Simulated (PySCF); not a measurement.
# C5N5Ni (-2): ligand-field states, part 2 of 2

PySCF 2.14.0. Atoms count from 0.

## (5) Ligand-field states: state-averaged CASSCF (apical angle at 105°) in water

Job settings and geometry (Å):

```
{"job": {"kind": "lf", "basis": {"metal": "x2c-TZVPall", "ligand": "x2c-SVPall"}, "nevpt": true, "solvent": "water", "reuse": true}, "charge": -2, "metal": "Ni", "open_shell": "d7"}
Ni     0.000000     0.000000     0.000000
C      0.000000     0.000000     1.900000
N      0.000000     0.000000     3.065000
C      1.835259     0.000000    -0.491756
N      2.960563     0.000000    -0.793280
C     -1.835259     0.000000    -0.491756
N     -2.960563     0.000000    -0.793280
C      0.000000     1.835259    -0.491756
N      0.000000     2.960563    -0.793280
C     -0.000000    -1.835259    -0.491756
N     -0.000000    -2.960563    -0.793280
```

Level: state-averaged CASSCF of the metal d shell, SC-NEVPT2 on the averaged canonical orbitals, state-interaction spin-orbit coupling.

The log of the run:

```text
basis functions 188, electrons 95, active (7e, 5o)
start from the orbitals of the previous structure
stage 1: DIIS on the effective Fock matrix, level shift 0.30
cycle   1  E = -1968.8846141738  dE = -1.969e+03  max|g| = 2.938e+00
cycle   2  E = -1979.0922156104  dE = -1.021e+01  max|g| = 9.353e-01
cycle   3  E = -1979.7816184606  dE = -6.894e-01  max|g| = 3.657e-01
cycle   4  E = -1980.1864545878  dE = -4.048e-01  max|g| = 6.608e-01
cycle   5  E = -1980.3425359306  dE = -1.561e-01  max|g| = 3.644e-01
cycle   6  E = -1980.4009031637  dE = -5.837e-02  max|g| = 1.101e-01
cycle   7  E = -1980.4565931161  dE = -5.569e-02  max|g| = 1.601e-01
cycle   8  E = -1980.0275015982  dE =  4.291e-01  max|g| = 3.840e-01
cycle   9  E = -1979.7158058703  dE =  3.117e-01  max|g| = 6.903e-01
cycle  10  E = -1979.4180005761  dE =  2.978e-01  max|g| = 8.457e-01
cycle  11  E = -1978.9676322785  dE =  4.504e-01  max|g| = 1.062e+00
cycle  12  E = -1978.8030725177  dE =  1.646e-01  max|g| = 1.142e+00
cycle  13  E = -1978.7619314720  dE =  4.114e-02  max|g| = 1.178e+00
cycle  14  E = -1978.7673906201  dE = -5.459e-03  max|g| = 1.178e+00
cycle  15  E = -1978.7758753303  dE = -8.485e-03  max|g| = 1.171e+00
stage 2: quasi-Newton rotations from the point of smallest gradient
cycle  17  E = -1980.4799116587  dE = -7.901e-02  max|g| = 1.069e-01
cycle  19  E = -1980.4936706282  dE = -1.376e-02  max|g| = 5.807e-02
cycle  20  E = -1980.4989579025  dE = -5.287e-03  max|g| = 1.142e-02
cycle  21  E = -1980.4995363886  dE = -5.785e-04  max|g| = 6.793e-03
cycle  22  E = -1980.4997238622  dE = -1.875e-04  max|g| = 4.133e-03
cycle  23  E = -1980.4997760043  dE = -5.214e-05  max|g| = 1.577e-03
cycle  24  E = -1980.4997847083  dE = -8.704e-06  max|g| = 1.157e-03
cycle  25  E = -1980.4997865688  dE = -1.861e-06  max|g| = 3.044e-04
cycle  26  E = -1980.4997868387  dE = -2.698e-07  max|g| = 2.700e-04
cycle  27  E = -1980.4997868994  dE = -6.073e-08  max|g| = 9.228e-05
cycle  28  E = -1980.4997869137  dE = -1.431e-08  max|g| = 3.018e-05
cycle  29  E = -1980.4997869153  dE = -1.616e-09  max|g| = 1.952e-05
cycle  30  E = -1980.4997869156  dE = -2.728e-10  max|g| = 5.377e-06
converged average energy = -1980.4997869156

 mult deg   label        CASSCF/cm-1   NEVPT2/cm-1
   2   1   2A1                 0.0           0.0
   2   2   2E               6801.2       16410.4
   4   2   4E               4995.1       31400.8
   4   1   4A2              5794.9       34025.7
   2   1   2B2             17835.8       34867.5
   2   1   2B1             19100.2       35492.9
   4   1   4B2              9197.6       40438.4
   2   1   2A2             21420.1       47500.0
   2   2   2E              23641.3       47705.4
   2   2   2E              24348.0       48463.2
   4   2   4E              19000.5       51496.1
   2   1   2A2             27690.7       52899.7
   2   1   2B2             32781.0       55234.3
   2   1   2A1             30431.3       60009.3
   2   1   2A2             33469.7       61633.6
   2   2   2E              35855.4       64077.8
   2   1   2B1             38423.6       68099.1
   2   2   2E              40149.7       69351.8
   4   2   4E              36872.5       75567.3
   2   1   2B2             47257.7       81218.2
   4   1   4A2             44600.8       81305.7
   4   1   4B1             38497.0       83949.1
   2   2   2E              51108.6       88959.0
   2   1   2B1             56443.8       93406.8
   2   1   2A1             54451.4       95566.2
   2   2   2E              62802.2       95841.3
   2   1   2A2             58138.5       96810.6
   2   1   2B2             60582.3       96870.3
   2   2   2E              57553.4       97745.0
   2   1   2B1             64264.3       99081.9
   2   1   2A1             59943.3      102417.6
   2   2   2E              66138.5      104275.4
   2   1   2A2             66782.3      104845.0
   2   1   2B1             79289.2      107471.2
   2   1   2B2             88858.8      121965.2
   2   1   2A1             93016.6      122448.3
   2   2   2E              91326.9      123393.5

spin-orbit levels / cm-1
      0.00  x2  2A1 1.00
  16078.28  x2  2E 1.00
  16826.63  x2  2E 1.00
  31058.14  x2  4E 0.96 4A2 0.04
  31266.62  x2  4E 0.98
  31354.16  x2  4E 0.95
  31577.67  x2  4E 0.97
  34126.31  x2  4A2 0.97
  34217.88  x2  4A2 0.95 4E 0.05
  34947.05  x2  2B2 0.99
  35664.58  x2  2B1 0.96 4E 0.03
  40470.58  x2  4B2 0.99
  40535.57  x2  4B2 0.99
  47022.76  x2  2A2 0.56 2E 0.39 2E 0.04
  47881.80  x2  2E 0.95 2E 0.05
  48088.95  x2  2E 0.60 2A2 0.35 2E 0.04
  48404.74  x2  2E 0.94 2E 0.05
  48689.88  x2  2E 0.91 2A2 0.08
  51210.17  x2  4E 0.82 2A2 0.17
  51543.19  x2  4E 1.00
  51561.80  x2  4E 1.00
  51573.92  x2  4E 1.00
  53307.69  x2  2A2 0.82 4E 0.18
  55327.38  x2  2B2 0.99
  60103.27  x2  2A1 1.00
  61691.95  x2  2A2 1.00
  63949.78  x2  2E 0.99
  64319.48  x2  2E 1.00
  68156.14  x2  2B1 0.97
  69231.68  x2  2E 1.00
```

It took 21 s on 1 thread of Arm Neoverse V2, shared host; peak memory 0.55 GiB.

Warnings kept with the result: strongly covalent, metal-shell active space is small for this complex.

From this job:

```
             quantity     value
spin-orbit constant ζ  626 cm⁻¹
```

Powder susceptibility:

```
T (K)  χT (cm³ K/mol)  μ(eff)
    2           0.425    1.84
   20           0.426    1.84
  100           0.431    1.86
  300           0.445    1.89
```

## (6) Ligand-field states: state-averaged CASSCF (apical angle at 110°) in water

Job settings and geometry (Å):

```
{"job": {"kind": "lf", "basis": {"metal": "x2c-TZVPall", "ligand": "x2c-SVPall"}, "nevpt": true, "solvent": "water", "reuse": true}, "charge": -2, "metal": "Ni", "open_shell": "d7"}
Ni     0.000000     0.000000     0.000000
C      0.000000     0.000000     1.900000
N      0.000000     0.000000     3.065000
C      1.785416     0.000000    -0.649838
N      2.880158     0.000000    -1.048292
C     -1.785416     0.000000    -0.649838
N     -2.880158     0.000000    -1.048292
C      0.000000     1.785416    -0.649838
N      0.000000     2.880158    -1.048292
C     -0.000000    -1.785416    -0.649838
N     -0.000000    -2.880158    -1.048292
```

Level: state-averaged CASSCF of the metal d shell, SC-NEVPT2 on the averaged canonical orbitals, state-interaction spin-orbit coupling.

The log of the run:

```text
basis functions 188, electrons 95, active (7e, 5o)
start from the orbitals of the previous structure
stage 1: DIIS on the effective Fock matrix, level shift 0.30
cycle   1  E = -1974.7875954378  dE = -1.975e+03  max|g| = 2.071e+00
cycle   2  E = -1979.7157848364  dE = -4.928e+00  max|g| = 7.425e-01
cycle   3  E = -1980.2210404697  dE = -5.053e-01  max|g| = 5.921e-01
cycle   4  E = -1980.2421988480  dE = -2.116e-02  max|g| = 2.499e-01
cycle   5  E = -1980.4093073118  dE = -1.671e-01  max|g| = 1.464e-01
cycle   6  E = -1980.4497090029  dE = -4.040e-02  max|g| = 1.294e-01
cycle   7  E = -1980.4680016634  dE = -1.829e-02  max|g| = 8.252e-02
cycle   8  E = -1980.3712049046  dE =  9.680e-02  max|g| = 1.659e-01
cycle   9  E = -1980.2430788535  dE =  1.281e-01  max|g| = 2.331e-01
cycle  10  E = -1980.0789901261  dE =  1.641e-01  max|g| = 3.516e-01
cycle  11  E = -1979.8812850381  dE =  1.977e-01  max|g| = 4.757e-01
cycle  12  E = -1979.7308586052  dE =  1.504e-01  max|g| = 6.043e-01
cycle  13  E = -1979.6484979626  dE =  8.236e-02  max|g| = 6.522e-01
cycle  14  E = -1979.7519217511  dE = -1.034e-01  max|g| = 5.798e-01
cycle  15  E = -1979.6575819969  dE =  9.434e-02  max|g| = 6.447e-01
stage 2: quasi-Newton rotations from the point of smallest gradient
cycle  17  E = -1980.4832364065  dE = -1.523e-02  max|g| = 1.029e-01
cycle  18  E = -1980.4881178528  dE = -4.881e-03  max|g| = 2.922e-02
cycle  19  E = -1980.4897659179  dE = -1.648e-03  max|g| = 6.393e-03
cycle  20  E = -1980.4899194603  dE = -1.535e-04  max|g| = 4.103e-03
cycle  21  E = -1980.4899703144  dE = -5.085e-05  max|g| = 2.046e-03
cycle  22  E = -1980.4899818311  dE = -1.152e-05  max|g| = 1.106e-03
cycle  23  E = -1980.4899843260  dE = -2.495e-06  max|g| = 3.368e-04
cycle  24  E = -1980.4899846789  dE = -3.529e-07  max|g| = 1.253e-04
cycle  25  E = -1980.4899847589  dE = -8.003e-08  max|g| = 5.740e-05
cycle  26  E = -1980.4899847679  dE = -9.022e-09  max|g| = 2.926e-05
cycle  27  E = -1980.4899847706  dE = -2.673e-09  max|g| = 6.301e-06
converged average energy = -1980.4899847706

 mult deg   label        CASSCF/cm-1   NEVPT2/cm-1
   2   1   2A1                 0.0           0.0
   2   2   2E               5091.1       11132.7
   4   2   4E               3571.0       29527.2
   2   1   2B2             15910.5       32144.9
   4   1   4B2              5581.3       34001.9
   4   1   4A2              5437.6       34642.6
   2   1   2B1             19819.2       38703.3
   2   2   2E              22658.4       45627.8
   2   2   2E              22013.6       46106.5
   2   1   2A2             20759.2       47675.6
   4   2   4E              16743.7       47788.1
   2   1   2B2             29696.0       48364.9
   2   1   2A2             25726.1       50838.1
   2   1   2A1             26444.4       53076.6
   2   1   2A2             31063.8       57469.2
   2   2   2E              33415.7       60207.0
   2   1   2B1             34923.8       62223.4
   2   2   2E              37204.7       64895.2
   4   2   4E              35142.7       73874.6
   4   1   4A2             41637.0       77346.9
   4   1   4B1             34256.1       78211.9
   2   1   2B2             48004.6       84436.5
   2   2   2E              49829.4       88160.5
   2   1   2B1             52971.2       90135.7
   2   1   2B2             57029.1       91822.0
   2   1   2A2             54532.6       92787.4
   2   1   2A1             52738.2       93730.9
   2   1   2B1             61060.7       94192.5
   2   2   2E              61735.6       94627.4
   2   2   2E              55533.0       95947.6
   2   2   2E              60885.7       96923.0
   2   1   2A1             56684.8       98279.7
   2   1   2A2             62594.0       98521.0
   2   1   2B1             75593.2      101909.9
   2   1   2B2             84208.9      115453.4
   2   1   2A1             89313.1      117708.5
   2   2   2E              88240.8      119234.7

spin-orbit levels / cm-1
      0.00  x2  2A1 0.99
  10817.84  x2  2E 1.00
  11583.66  x2  2E 0.99
  29264.03  x2  4E 0.99
  29410.46  x2  4E 0.98
  29504.36  x2  4E 0.96
  29707.13  x2  4E 0.97
  32256.54  x2  2B2 0.97
  34097.40  x2  4B2 0.98
  34182.37  x2  4B2 0.96
  34721.44  x2  4A2 0.98
  34780.37  x2  4A2 0.98
  38794.35  x2  2B1 0.99
  45476.19  x2  2E 0.95 2B2 0.03
  45772.50  x2  2E 0.52 2E 0.41 2A2 0.06
  45874.03  x2  2E 0.48 2E 0.47 2A2 0.04
  46340.47  x2  2E 0.99
  47493.21  x2  4E 0.67 2A2 0.25 2A2 0.04
  47816.56  x2  4E 0.92 2B2 0.07
  47871.30  x2  4E 0.99
  47882.94  x2  4E 0.99
  48109.61  x2  2A2 0.65 4E 0.27 2E 0.06
  48579.74  x2  2B2 0.89 4E 0.08
  51082.66  x2  2A2 0.94 4E 0.06
  53208.09  x2  2A1 0.99
  57536.20  x2  2A2 1.00
  60091.66  x2  2E 0.98
  60459.60  x2  2E 0.99
  62336.24  x2  2B1 0.97
  64781.13  x2  2E 1.00
```

Wall time 20 s (1 thread of Arm Neoverse V2, shared host); peak memory 0.54 GiB.

Warnings kept with the result: strongly covalent, metal-shell active space is small for this complex.

From this job:

```csv
quantity,value
spin-orbit constant ζ,620 cm⁻¹
```

Powder susceptibility:

| T (K) | χT (cm³ K/mol) | μ(eff) |
| --- | --- | --- |
| 2 | 0.446 | 1.89 |
| 20 | 0.448 | 1.89 |
| 100 | 0.455 | 1.91 |
| 300 | 0.473 | 1.94 |

## (7) Ligand field across the series

From the NEVPT2 states (cm⁻¹; the spread is that of the fitted one-electron ligand-field levels):

| step | setting | ground state | next state | orbital spread | Racah B | ζ | μ(eff), 300 K |
| --- | --- | --- | --- | --- | --- | --- | --- |
| 2 | as given | 2A1 | 2E at 21420 | 43830 | 1220 | 631 | 1.86 |
| 3 | apical angle at 90 | 2A1 | 2B1 at 25752 | 45904 | 1256 | 636 | 1.83 |
| 5 | apical angle at 105 | 2A1 | 2E at 16410 | 43986 | 1183 | 626 | 1.89 |
| 6 | apical angle at 110 | 2A1 | 2E at 11133 | 44651 | 1135 | 620 | 1.94 |

## (8) Results

This closing draws on all 2 parts.

| quantity | value |
| --- | --- |
| spin-orbit constant ζ (step 2, state-averaged CASSCF in water) | 631 cm⁻¹ |
| ground multiplicity, μ(eff) at 300 K (step 2, 5 donors at 1.90 Å) | 2, 1.86 μB |
| ground multiplicity, μ(eff) at 300 K (step 3, 5 donors at 1.90 Å) | 2, 1.83 μB |
| ground multiplicity, μ(eff) at 300 K (step 5, 5 donors at 1.90 Å) | 2, 1.89 μB |
| ground multiplicity, μ(eff) at 300 K (step 6, 5 donors at 1.90 Å) | 2, 1.94 μB |

In words: In step 2, χT goes from 0.41 at 2 K to 0.43 cm³ K/mol at 300 K: nearly flat, so one level governs the whole range. Step 4 is set aside: its active space failed the test for the metal's shell. The bonding is strongly covalent, and an active space of the metal's shell alone is small for it, so these values are rough.
